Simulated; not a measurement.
# Alloy of ZnSiP2 and MgSiP2 (6 of 16 Zn sites exchanged), 64 atoms

How does this alloy cell relax, and what gap do PBEsol give?

All numbers are computed with an electronic-structure code (PAW, plane waves).

### Step 1. The starting cell

64 atoms (6 Mg, 10 Zn, 16 Si, 32 P); a = 10.994 Å, b = 10.994 Å, c = 10.307 Å, α = 90.00°, β = 90.00°, γ = 90.00°. All atoms were shaken off their sites by about 0.02 Å along each axis.

The runs, in order: (2) PBEsol cell relaxation at the single k point (¼, ¼, ¼), on 1 × NVIDIA GB300 Max-Q with 8 threads of Arm Neoverse-V2.

### Step 2. Relaxing cell and atoms with PBEsol

in.yaml

```yaml
crystal:
  lattice:
    - [10.993913, -0.000059, -0.000014]
    - [-0.000059, 10.993913, -0.000014]
    - [-0.000013, -0.000013, 10.307256]
  atoms:
    - { symbol: Mg, position: [0.997740, 0.000275, 0.001325] }
    - { symbol: Mg, position: [0.001151, 0.500076, 0.000283] }
    - { symbol: Mg, position: [0.497795, 0.000454, 0.997524] }
    - { symbol: Mg, position: [0.250994, 0.250228, 0.497067] }
    - { symbol: Mg, position: [0.250160, 0.749999, 0.500136] }
    - { symbol: Mg, position: [0.749780, 0.247768, 0.500566] }
    - { symbol: Zn, position: [0.500326, 0.498769, 0.997466] }
    - { symbol: Zn, position: [0.998697, 0.250616, 0.249508] }
    - { symbol: Zn, position: [0.001364, 0.750029, 0.250259] }
    - { symbol: Zn, position: [0.499307, 0.248093, 0.247964] }
    - { symbol: Zn, position: [0.499260, 0.749381, 0.251825] }
    - { symbol: Zn, position: [0.249255, 0.001837, 0.751072] }
    - { symbol: Zn, position: [0.250620, 0.498102, 0.748829] }
    - { symbol: Zn, position: [0.751154, 0.001118, 0.748510] }
    - { symbol: Zn, position: [0.750170, 0.500078, 0.749191] }
    - { symbol: Zn, position: [0.750610, 0.749681, 0.498961] }
    - { symbol: Si, position: [0.998240, 0.999884, 0.501557] }
    - { symbol: Si, position: [0.000606, 0.501867, 0.502653] }
    - { symbol: Si, position: [0.500230, 0.999605, 0.501648] }
    - { symbol: Si, position: [0.500328, 0.503176, 0.498237] }
    - { symbol: Si, position: [0.250792, 0.002034, 0.245716] }
    - { symbol: Si, position: [0.249157, 0.497067, 0.250682] }
    - { symbol: Si, position: [0.751804, 0.998547, 0.246064] }
    - { symbol: Si, position: [0.748173, 0.499567, 0.250386] }
    - { symbol: Si, position: [0.247269, 0.250141, 0.998484] }
    - { symbol: Si, position: [0.249438, 0.748330, 0.000340] }
    - { symbol: Si, position: [0.751570, 0.249619, 0.999505] }
    - { symbol: Si, position: [0.750392, 0.751550, 0.999933] }
    - { symbol: Si, position: [0.998341, 0.250297, 0.746909] }
    - { symbol: Si, position: [0.003640, 0.747007, 0.751150] }
    - { symbol: Si, position: [0.498567, 0.250639, 0.749994] }
    - { symbol: Si, position: [0.503783, 0.749671, 0.749211] }
    - { symbol: P, position: [0.136314, 0.127389, 0.129815] }
    - { symbol: P, position: [0.139945, 0.624083, 0.127633] }
    - { symbol: P, position: [0.641209, 0.121641, 0.126874] }
    - { symbol: P, position: [0.638727, 0.622855, 0.125856] }
    - { symbol: P, position: [0.116886, 0.125558, 0.622292] }
    - { symbol: P, position: [0.110808, 0.626333, 0.621861] }
    - { symbol: P, position: [0.613439, 0.124970, 0.623391] }
    - { symbol: P, position: [0.612303, 0.622653, 0.627447] }
    - { symbol: P, position: [0.362095, 0.375018, 0.125999] }
    - { symbol: P, position: [0.361622, 0.876105, 0.125551] }
    - { symbol: P, position: [0.864732, 0.375138, 0.127145] }
    - { symbol: P, position: [0.861587, 0.872555, 0.123987] }
    - { symbol: P, position: [0.373849, 0.113879, 0.372636] }
    - { symbol: P, position: [0.374220, 0.613277, 0.375920] }
    - { symbol: P, position: [0.874940, 0.110480, 0.372852] }
    - { symbol: P, position: [0.877214, 0.610744, 0.377041] }
    - { symbol: P, position: [0.126356, 0.388042, 0.377482] }
    - { symbol: P, position: [0.125323, 0.888827, 0.374912] }
    - { symbol: P, position: [0.624175, 0.387852, 0.375661] }
    - { symbol: P, position: [0.625979, 0.890488, 0.374698] }
    - { symbol: P, position: [0.119641, 0.361118, 0.874515] }
    - { symbol: P, position: [0.124527, 0.858996, 0.876976] }
    - { symbol: P, position: [0.624683, 0.362500, 0.876576] }
    - { symbol: P, position: [0.624305, 0.858660, 0.875153] }
    - { symbol: P, position: [0.385968, 0.376303, 0.621445] }
    - { symbol: P, position: [0.387892, 0.875297, 0.624727] }
    - { symbol: P, position: [0.889271, 0.373688, 0.625927] }
    - { symbol: P, position: [0.889642, 0.873734, 0.623270] }
    - { symbol: P, position: [0.374055, 0.139010, 0.876508] }
    - { symbol: P, position: [0.373810, 0.636822, 0.876008] }
    - { symbol: P, position: [0.875581, 0.142396, 0.873850] }
    - { symbol: P, position: [0.872427, 0.635708, 0.872760] }
  symmetry: { detect: false }
kpoints:
  mp_grid: { grid: [1, 1, 1], shift: [0.25, 0.25, 0.25] }
hamiltonian:
  xc: pbesol
scf:
  occupations: { method: fermi_dirac, width: 0.01 }
relax:
  f_tol: 0.03
  max_steps: 80
  escape_saddle: false
  adjacent_minimum: "off"
  cell: { fix: [alpha, beta, gamma] }
output:
  forces: true
  eigenvalues: true
  populations: true
```

On the command line:

```console
dft run in.yaml --threads 8 --pin off --max-ram 118750MiB --runs-dir r --events-out ev --progress --plain --backend cuda --devices 0,
```

The program printed:

```text
Pseudopotentials: kind: paw
Functional definition: PBEsol
  exchange = pbesol_x
  correlation = pbesol_c
Crystal: 64 atoms, lattice volume = 1245.798 Å³
Basis set: ecut = 420 eV, 24323 PW (Γ), exchange–correlation on 150×150×144 points (8 copies of the dense FFT grid, shifted against one another)
Bands: 266, of which v1, the nominal top of the filled ones, is band 202 counted from 1 (201 counted from 0)
Symmetry: 1 space group operations
k-points: 1
Non-local potential: Mg, projectors of the file, l = 0: 3, l = 1: 2, l = 2: 1
Non-local potential: Zn, projectors of the file, l = 0: 2, l = 1: 2, l = 2: 3, l = 3: 1
Non-local potential: Si, projectors of the file, l = 0: 2, l = 1: 2, l = 2: 2
Non-local potential: P, projectors of the file, l = 0: 2, l = 1: 2, l = 2: 2
PAW form: soft (Blöchl's): semilocal exchange-correlation on the pseudo side does not see the compensation charge
PAW frozen core: Mg, regenerated for the run's functional, and the local potential with it (the file was generated under x = pbe(κ = 0.804, μ = 0.2195149727645171), c = pbe(β = 0.06672455060314922))
PAW frozen core: Zn, regenerated for the run's functional, and the local potential with it (the file was generated under x = pbe(κ = 0.804, μ = 0.2195149727645171), c = pbe(β = 0.06672455060314922))
PAW frozen core: Si, regenerated for the run's functional, and the local potential with it (the file was generated under x = pbe(κ = 0.804, μ = 0.2195149727645171), c = pbe(β = 0.06672455060314922))
PAW frozen core: P, regenerated for the run's functional, and the local potential with it (the file was generated under x = pbe(κ = 0.804, μ = 0.2195149727645171), c = pbe(β = 0.06672455060314922))
PAW one-centre angular grid: Mg, 110 points (default); XC on 64 Gauss nodes
PAW one-centre angular grid: Zn, 590 points (default); XC on 64 Gauss nodes
PAW one-centre angular grid: Si, 110 points (default); XC on 64 Gauss nodes
PAW one-centre angular grid: P, 110 points (default); XC on 64 Gauss nodes
Initial density: superposition of atomic densities (neutral atoms: chi_scale 0, normalization atom), corrected by the library's trained network
Initial wavefunctions: pseudopotential atomic-orbital guess
Functional: x = pbesol(κ = 0.804, μ = 0.12345679012345678), c = pbesol(β = 0.046)
SCF iter   1: F=—  HF=-77927.085000 eV  |F-HF|=—  |Δ(HF+E_count)|=         —  Δρ=4.24e-3  dr2=2.76e-1  ethr=1.77e-3  ⟨swp⟩=8.0  Hψ=1341  notcnv=0  defer=29
preconditioner: auto → Resta (q_TF=auto, 2.261 Å⁻¹)  ε∞=5.9  [insulator: Δε(μ)=1.723 eV  Ē_g=9.009 eV  σ=0.010 eV  W_gap=1.00  n_scr=250 (ndim 8)  ℏωp=19.8 eV  f_vac=0.000  D(μ)=0.00/eV (n_scr^D=0)  ε∞_Penn≈5.9]
SCF iter   2: F=—  HF=-77927.012690 eV  |F-HF|=—  |Δ(HF+E_count)|=   7.23e-2  Δρ=1.96e-3  dr2=6.92e-2  ethr=6.84e-5  ⟨swp⟩=3.0  Hψ=486  notcnv=0  defer=58
SCF iter   3: F=—  HF=-77927.004357 eV  |F-HF|=—  |Δ(HF+E_count)|=   8.33e-3  Δρ=1.51e-3  dr2=1.98e-2  ethr=1.71e-5  ⟨swp⟩=3.0  Hψ=379  notcnv=0  defer=58
SCF iter   4: F=—  HF=-77926.995890 eV  |F-HF|=—  |Δ(HF+E_count)|=   8.47e-3  Δρ=3.39e-4  dr2=1.74e-3  ethr=4.91e-6  ⟨swp⟩=2.0  Hψ=359  notcnv=0  defer=58
SCF iter   5: F=—  HF=-77926.996298 eV  |F-HF|=—  |Δ(HF+E_count)|=   4.07e-4  Δρ=1.03e-4  dr2=1.43e-4  ethr=4.30e-7  ⟨swp⟩=2.0  Hψ=386  notcnv=0  defer=58
SCF iter   6: F=—  HF=-77926.996763 eV  |F-HF|=—  |Δ(HF+E_count)|=   4.65e-4  Δρ=3.44e-5  dr2=1.53e-5  ethr=3.53e-8  ⟨swp⟩=2.0  Hψ=347  notcnv=0  defer=58
SCF iter   7: F=—  HF=-77926.996766 eV  |F-HF|=—  |Δ(HF+E_count)|=   3.44e-6  Δρ=2.83e-5  dr2=6.11e-6  ethr=3.79e-9  ⟨swp⟩=2.0  Hψ=386  notcnv=0  defer=58
SCF iter   8: F=—  HF=-77926.996763 eV  |F-HF|=—  |Δ(HF+E_count)|=   3.12e-6  Δρ=5.38e-6  dr2=3.19e-7  ethr=1.51e-9  ⟨swp⟩=2.0  Hψ=353  notcnv=0  defer=58
SCF iter   9: F=-77926.996763 eV  HF=-77926.996763 eV  |F-HF|=2.63e-9  |Δ(HF+E_count)|=   2.36e-7  Δρ=1.59e-6  dr2=3.64e-8  ethr=2.48e-11  ⟨swp⟩=17.0  Hψ=1517  notcnv=0
SCF 1 converged in 9 iterations: F = -77926.996763 eV  dr2 = 3.64e-8
relax step   1: F+E_penalty+E_count = -77926.99676306 eV  Δ(F+E_penalty+E_count) = +0.000e0 eV  max|allowed force component| = 1.018e0 eV/Å  Δτ_max = 0.0000 Å  P = +0.356 GPa  Ω = 1245.798 Å³  fix = [alpha, beta, gamma]  reactions: alpha +0.636, beta +0.569, gamma +0.823 GPa/rad  (9 SCF iters, dr2 threshold 1.00e-7 eV, accepted)
[... 14 lines left out ...]
relax step   2: F+E_penalty+E_count = -77928.21253870 eV  Δ(F+E_penalty+E_count) = -1.216e0 eV  max|allowed force component| = 3.690e-1 eV/Å  Δτ_max = 0.1135 Å  P = -0.134 GPa  Ω = 1249.526 Å³  energy of the carried Pulay correction = -8.555e-4 eV  fix = [alpha, beta, gamma]  reactions: alpha +0.620, beta +0.602, gamma +0.688 GPa/rad  (7 SCF iters, dr2 threshold 6.40e-6 eV, accepted)
[... 5 lines left out ...]
relax step   3: F+E_penalty+E_count = -77928.34588098 eV  Δ(F+E_penalty+E_count) = -1.333e-1 eV  max|allowed force component| = 5.509e-2 eV/Å  Δτ_max = 0.0481 Å  P = -0.091 GPa  Ω = 1247.288 Å³  energy of the carried Pulay correction = -3.421e-4 eV  fix = [alpha, beta, gamma]  reactions: alpha +0.606, beta +0.632, gamma +0.574 GPa/rad  (6 SCF iters, dr2 threshold 6.40e-6 eV, accepted)
[... 11 lines left out ...]
relax step   4: F+E_penalty+E_count = -77928.34951291 eV  Δ(F+E_penalty+E_count) = -3.632e-3 eV  max|allowed force component| = 1.395e-2 eV/Å  Δτ_max = 0.0089 Å  P = +0.014 GPa  Ω = 1245.768 Å³  energy of the carried Pulay correction = +6.821e-6 eV  fix = [alpha, beta, gamma]  reactions: alpha +0.610, beta +0.635, gamma +0.576 GPa/rad  (6 SCF iters, dr2 threshold 1.90e-7 eV, accepted)
[... 9 lines left out ...]
relax step   5: F+E_penalty+E_count = -77928.35004602 eV  Δ(F+E_penalty+E_count) = -5.331e-4 eV  max|allowed force component| = 1.395e-2 eV/Å  Δτ_max = 0.0000 Å  P = +0.016 GPa  Ω = 1245.768 Å³  fix = [alpha, beta, gamma]  reactions: alpha +0.609, beta +0.635, gamma +0.576 GPa/rad  stress off target by 3.82e-2 GPa on what of the cell is left free  SCF on the basis re-selected at this cell (its ene [...]
SCF converged after 6 iterations
Free energy (F): -77928.350046 eV
Harris-Foulkes:  -77928.350046 eV  (|F-HF|=1.46e-10)
Internal energy: -77928.350046 eV  (E = F + TS)
E sigma→0 (E₀):  -77928.350046 eV
Fermi energy:    6.972930 eV
--- Per-component energies (eV) ---
  E_band       = -1816.990811
  E_kinetic    = 4690.271622
  E_local      = -34402.063061  (includes V_loc(G=0)·N_el)
  E_nonlocal   = 8200.765365
  E_hartree    = 13755.486369
  E_xc         = -4377.176506
  E_vxc        = -3467.230705  (∫ρ·V_xc dr)
  E_paw        = -45279.444284  (= ΣΔE_a)
  E_vpaw       = -4349.701636  (= ΣTr[D̂ρ^β])
  E_aug_tail   = -0.003421  (compensation charges beyond the density's cutoff)
  E_ewald      = -20526.492898
  E_core_change = 10.306768  (= ΣΔE_core)
  E_smearing   = -0.000000  (= −TS)
  E_closure    = 0.000000  (closes the sum)
  Σ components = -77928.350046   (vs F -77928.350046, Δ=0.00e0)
--- Forces (eV/Å), atoms counted from 1 ---
  atom   1  Mg     0.00235808     0.00357277     0.00981088
  atom   2  Mg     0.00635099    -0.00926271    -0.00724359
  atom   3  Mg    -0.00438537     0.00156399    -0.00367393
  atom   4  Mg     0.00304438     0.00412760     0.00976348
  atom   5  Mg     0.00342093     0.00139647    -0.00729152
  atom   6  Mg     0.00197747    -0.00733630    -0.00043206
  atom   7  Zn    -0.00348462    -0.00157633    -0.00416477
  atom   8  Zn     0.00397845     0.00535497    -0.00953891
  atom   9  Zn    -0.00234879     0.00130871    -0.00155077
  atom  10  Zn     0.00188997    -0.00540844    -0.00708564
  atom  11  Zn     0.00239970     0.00149070    -0.00408023
  atom  12  Zn    -0.00207737    -0.00661532     0.00564400
  atom  13  Zn    -0.00491331     0.00548103     0.00284817
  atom  14  Zn     0.00312528     0.00368263    -0.00202354
  atom  15  Zn     0.00337646    -0.00180769    -0.00261993
  atom  16  Zn    -0.00595079    -0.00747672     0.00351790
  atom  17  Si    -0.00015388    -0.00029242     0.00256557
  atom  18  Si     0.00187199     0.00185009    -0.00212864
  atom  19  Si     0.00082416     0.00130506    -0.00149718
  atom  20  Si    -0.00315399    -0.00594522    -0.00351118
  atom  21  Si     0.00172617     0.00483751     0.00395386
  atom  22  Si    -0.00399054     0.00125857     0.00388322
  atom  23  Si     0.00514871     0.00407355     0.00312305
  atom  24  Si     0.00443202     0.00041589     0.00213166
  atom  25  Si    -0.00008584    -0.00045655     0.00328649
  atom  26  Si    -0.00641835    -0.00085291     0.00094457
  atom  27  Si     0.00096253    -0.00058574     0.00184462
  atom  28  Si    -0.00158013     0.00178717    -0.00207954
  atom  29  Si    -0.00555518    -0.00535972     0.00371094
  atom  30  Si     0.00043412     0.00161743     0.00224037
  atom  31  Si    -0.00198884    -0.00685497     0.00395310
  atom  32  Si     0.00005852     0.00351887     0.00082182
  atom  33  P     -0.00389084    -0.00107017    -0.00354726
  atom  34  P     -0.00142511    -0.00348554     0.00039538
  atom  35  P     -0.01394968    -0.00021151     0.00211266
  atom  36  P      0.00144128     0.00153360     0.00185293
  atom  37  P     -0.00066102    -0.00360205    -0.00499664
  atom  38  P      0.00391156     0.00271330    -0.00198993
  atom  39  P      0.01245074     0.00160423    -0.00208680
  atom  40  P      0.00383314    -0.00067030     0.00252557
  atom  41  P      0.00494333    -0.00047960    -0.00818983
  atom  42  P      0.00843134     0.00294691     0.00621241
  atom  43  P      0.00757404     0.00024005     0.00320117
  atom  44  P      0.00330714     0.00021108    -0.00079800
  atom  45  P     -0.00635031    -0.00584179    -0.00025070
  atom  46  P     -0.00541857     0.00122784     0.00205724
  atom  47  P     -0.00871822    -0.00214813     0.00059664
  atom  48  P      0.00021571    -0.00283803     0.00269500
  atom  49  P      0.00336704    -0.00112769     0.00029940
  atom  50  P      0.00174536    -0.00352833    -0.00230615
  atom  51  P      0.00445529     0.00411746    -0.00035915
  atom  52  P     -0.00285421     0.01244599    -0.00229078
  atom  53  P     -0.01157023     0.00401033     0.00209643
  atom  54  P     -0.00210064     0.00083407    -0.00101952
  atom  55  P     -0.00315497    -0.01225444     0.00416991
  atom  56  P     -0.00469570    -0.00788692     0.00192710
  atom  57  P     -0.00090444     0.00234438    -0.00673609
  atom  58  P     -0.00827170    -0.00126194    -0.00395757
  atom  59  P     -0.00667423     0.00040152     0.00402488
  atom  60  P      0.00234107     0.00562122    -0.00574005
  atom  61  P      0.00941083     0.00459976     0.00047187
  atom  62  P      0.00084534     0.00048175     0.00538596
  atom  63  P      0.00619454     0.00752263    -0.00274188
  atom  64  P      0.00487844     0.00473739     0.00186042
  max |Σ_I F_I| component: 3.10e-6 eV/Å
--- Stress (GPa, compression-positive) ---
        0.038233      -0.576064      -0.634630
       -0.576065      -0.008081      -0.609477
       -0.634630      -0.609478       0.019208
  P = ⅓ Tr σ = 0.0165 GPa (0.165 kbar)
--- Band table (eV) ---
  k-point 0: bands = [... 190 lower levels ..., "5.3757", "5.4407", "5.5162", "5.5253", "5.6537", "5.7069", "5.7566", "5.8226", "5.8445", "5.8971", "5.9161", "6.0650", "7.8809", "7.9841", "8.0209", "8.3317", "8.3574", "8.3940", "8.5900", "8.6364", "8.7008", "8.7421", "8.7767", "8.8087", ... 52 higher levels ...]
--- Relaxed structure (4 steps of the walk, 4 accepted, 1 SCFs on fresh bases) ---
  F+E_penalty+E_count = -77928.35004602 eV   max|allowed force component| = 1.395e-2 eV/Å   (the final SCF, on the basis selected at the relaxed cell)
  cell:  # Å, volume = 1245.7684 Å³
    - [10.926346671181685, -5.871143909699486e-5, -1.4152235023322489e-5]
    - [-5.86373516511126e-5, 10.940151941345654, -1.4152610203426819e-5]
    - [-1.2917082252753633e-5, -1.2933758350587049e-5, 10.42170981609498]
  atoms:
    - { symbol: Mg, position: [0.9999450372404557, -0.0003602648536593044, 0.000252835235250534] }
    - { symbol: Mg, position: [-0.0008016035578688479, 0.49868587144839, 1.3869547140614249e-5] }
[... 62 atoms left out ...]
--- Löwdin populations: 64 sites ---
  site symbol       q [e]
     0     Mg      8.6328
     1     Mg      8.6313
     2     Mg      8.6309
     3     Mg      8.6329
     4     Mg      8.6311
     5     Mg      8.6311
     6     Zn     10.7545
     7     Zn     10.7588
     8     Zn     10.7591
     9     Zn     10.7596
    10     Zn     10.7610
    11     Zn     10.7592
    12     Zn     10.7596
    13     Zn     10.7602
    14     Zn     10.7594
    15     Zn     10.7540
    16     Si      3.6367
    17     Si      3.6307
    18     Si      3.6322
    19     Si      3.6337
    20     Si      3.6297
    21     Si      3.6278
    22     Si      3.6282
    23     Si      3.6304
    24     Si      3.6359
    25     Si      3.6320
    26     Si      3.6306
    27     Si      3.6344
    28     Si      3.6302
    29     Si      3.6305
    30     Si      3.6295
    31     Si      3.6264
    32      P      5.6738
    33      P      5.6716
    34      P      5.6807
    35      P      5.6099
    36      P      5.6838
    37      P      5.6797
    38      P      5.6921
    39      P      5.6213
    40      P      5.6209
    41      P      5.6838
    42      P      5.6875
    43      P      5.6821
    44      P      5.6819
    45      P      5.6828
    46      P      5.6792
    47      P      5.6222
    48      P      5.6775
    49      P      5.6742
    50      P      5.6691
    51      P      5.6082
    52      P      5.6835
    53      P      5.6869
    54      P      5.6185
    55      P      5.6784
    56      P      5.6723
    57      P      5.6759
    58      P      5.6761
    59      P      5.6095
    60      P      5.6707
    61      P      5.6146
    62      P      5.6699
    63      P      5.6724
  spilling = 0.013154 (of n_electrons = 404.000000)
```

It took 8 s on 1 × NVIDIA GB300 Max-Q with 8 threads of Arm Neoverse-V2, shared host; peak host memory 2 GiB.

Step by step (solves on a freshly chosen basis count as rows, and their energies jump a little):

| accepted step | energy change (eV) | largest force component (eV/Å) | SCF cycles | pressure (GPa) |
| --- | --- | --- | --- | --- |
| 1 | 0.000 | 1.018 | 9 | 0.36 |
| 2 | -1.216 | 0.369 | 7 | -0.13 |
| 3 | -1.349 | 0.055 | 6 | -0.09 |
| 4 | -1.353 | 0.014 | 6 | 0.01 |
| 5 | -1.353 | 0.014 | 6 | 0.02 |

Largest shifts, less the median shift:

| atom | shift (Å) | dx | dy | dz |
| --- | --- | --- | --- | --- |
| P37 | 0.152 | -0.087 | -0.098 | 0.077 |
| P53 | 0.133 | 0.121 | 0.006 | -0.054 |
| P49 | 0.113 | -0.069 | 0.035 | -0.082 |
| P38 | 0.110 | -0.002 | -0.074 | 0.082 |
| P45 | 0.108 | 0.092 | -0.056 | -0.011 |
| P54 | 0.105 | 0.073 | 0.000 | -0.075 |
| P52 | 0.101 | 0.012 | -0.099 | 0.016 |
| P57 | 0.100 | 0.053 | 0.062 | 0.058 |

|  | before | after | change |
| --- | --- | --- | --- |
| a (Å) | 10.994 | 10.926 | -0.61 % |
| b (Å) | 10.994 | 10.940 | -0.49 % |
| c (Å) | 10.307 | 10.422 | +1.11 % |
| volume (Å³/atom) | 19.466 | 19.465 | -0.00 % |

Bonds in the relaxed cell, counted within a distance cut:

| pair | count | mean (Å) | spread (Å) | least | most |
| --- | --- | --- | --- | --- | --- |
| Mg–P | 24 | 2.487 | 0.011 | 2.476 | 2.510 |
| P–Si | 64 | 2.254 | 0.010 | 2.235 | 2.283 |
| P–Zn | 40 | 2.371 | 0.007 | 2.355 | 2.381 |

At the single k point (¼, ¼, ¼) the filled levels end at 6.065 eV and the empty ones begin at 7.881 eV, a spacing of 1.82 eV.

### Step 3. What came out

| level | time | top filled to lowest empty (eV) |
| --- | --- | --- |
| PBEsol, relaxation | 8 s (GPU) | 1.82 |

| quantity | value |
| --- | --- |
| relaxation | 5 recorded steps, 1.35 eV gained |
| largest shift | 0.15 Å (P37) |
| relaxed cell | a = 10.926 Å, b = 10.940 Å, c = 10.422 Å, α = 90.00°, β = 90.00°, γ = 90.00° |
| mean bonds | Mg–P 2.487, P–Si 2.254, P–Zn 2.371 Å |

**In words.** The relaxation lowers the energy by 1.35 eV; the largest shift is 0.15 Å (P37), while the volume changes by -0.0 %. The mean lengths of the listed bonds run from P–Si 2.25 Å to Mg–P 2.49 Å. With one k point the spacing samples only the states that fold onto it, so it can exceed the gap over the zone.
